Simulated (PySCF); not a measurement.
**HF/cc-pVTZ run of GeH2 (SMILES [H][Ge][H])**

What is the vertical singlet–triplet gap of GeH2 at HF/cc-pVTZ? 

Program for the calculation: PySCF 2.14.0.

## 1. The system as given

GeH2 has 3 atoms, charge 0, and is taken as a singlet. As SMILES, `[H][Ge][H]`. Geometry: a GFN2-xTB relaxation, a rough one for these elements and not checked as a minimum.

Bond lengths: Ge1–H2 1.609 Å, Ge1–H3 1.607 Å. Angles: H2–Ge1–H3 86.5°.

## 2. A single-point energy at HF/cc-pVTZ

Input file job.py:

```python
# GeH2
from pyscf import gto, scf

mol = gto.M(
    atom=[
    ('Ge', (0.004590, -0.009050, -0.781020)),
    ('H', (1.098840, -0.017820, 0.398440)),
    ('H', (-1.103430, 0.026870, 0.382580)),
],
    spin=0,
    verbose=3,
    basis='cc-pvtz',
    max_memory=1860,
    charge=0,
)

myscf = scf.RHF(mol)
myscf.conv_tol = 1e-10
myscf.kernel()
if not myscf.converged:
    myscf = myscf.newton().run(myscf.mo_coeff, myscf.mo_occ)

etot = myscf.e_tot
print('Final energy', etot)
```

Launch:

```sh
$ OMP_NUM_THREADS=1 python job.py
```

What it wrote:

```text
converged SCF energy = -2076.51449685323
Final energy -2076.514496853231
```

Run time: 1.1 s. Hardware: 1 thread of Arm Neoverse V2, shared host; peak memory 0.13 GiB.

## 3. The triplet at the same level

Input file input.py:

```python
from pyscf import gto, scf

mol = gto.Mole()
mol.atom = 'Ge 0.004590 -0.009050 -0.781020; H 1.098840 -0.017820 0.398440; H -1.103430 0.026870 0.382580'
mol.basis = 'cc-pvtz'
mol.verbose = 3
mol.spin = 2
mol.max_memory = 1860
mol.build()

calc0 = scf.UHF(mol)
calc0.conv_tol = 1e-10
calc0.kernel()
if not calc0.converged:
    calc0 = calc0.newton().run(calc0.mo_coeff, calc0.mo_occ)

e_tot = calc0.e_tot
print('Final energy', e_tot)
```

Launch:

```sh
$ OMP_NUM_THREADS=1 python input.py
```

What it wrote:

```text
WARN: HOMO -0.0669370699613756 >= LUMO -0.22078297736089

converged SCF energy = -2076.47778250978  <S^2> = 2.0059736  2S+1 = 3.0039797
Final energy -2076.477782509782
```

Run time: 1.4 s. Hardware: 1 thread of Arm Neoverse V2, shared host; peak memory 0.13 GiB.

## 4. What came out

At HF/cc-pVTZ:

```
                                        quantity           value
                           singlet: total energy  -2076.51450 Eh
                          singlet: dipole moment          0.20 D
                            singlet: HOMO energy        -9.35 eV
                            singlet: LUMO energy         0.05 eV
                          singlet: HOMO–LUMO gap         9.40 eV
                           triplet: total energy  -2076.47778 Eh
                          triplet: dipole moment          0.93 D
     triplet: HOMO energy (highest over α and β)        -8.25 eV
      triplet: LUMO energy (lowest over α and β)        -0.62 eV
                                   triplet: ⟨S²⟩           2.006
vertical energy of the triplet above the singlet        0.999 eV
```

What this shows: At this shape the triplet lies 1.00 eV (23.0 kcal/mol) above the singlet. Mulliken charges (singlet) run from -0.13 on H2 to +0.27 on Ge1.
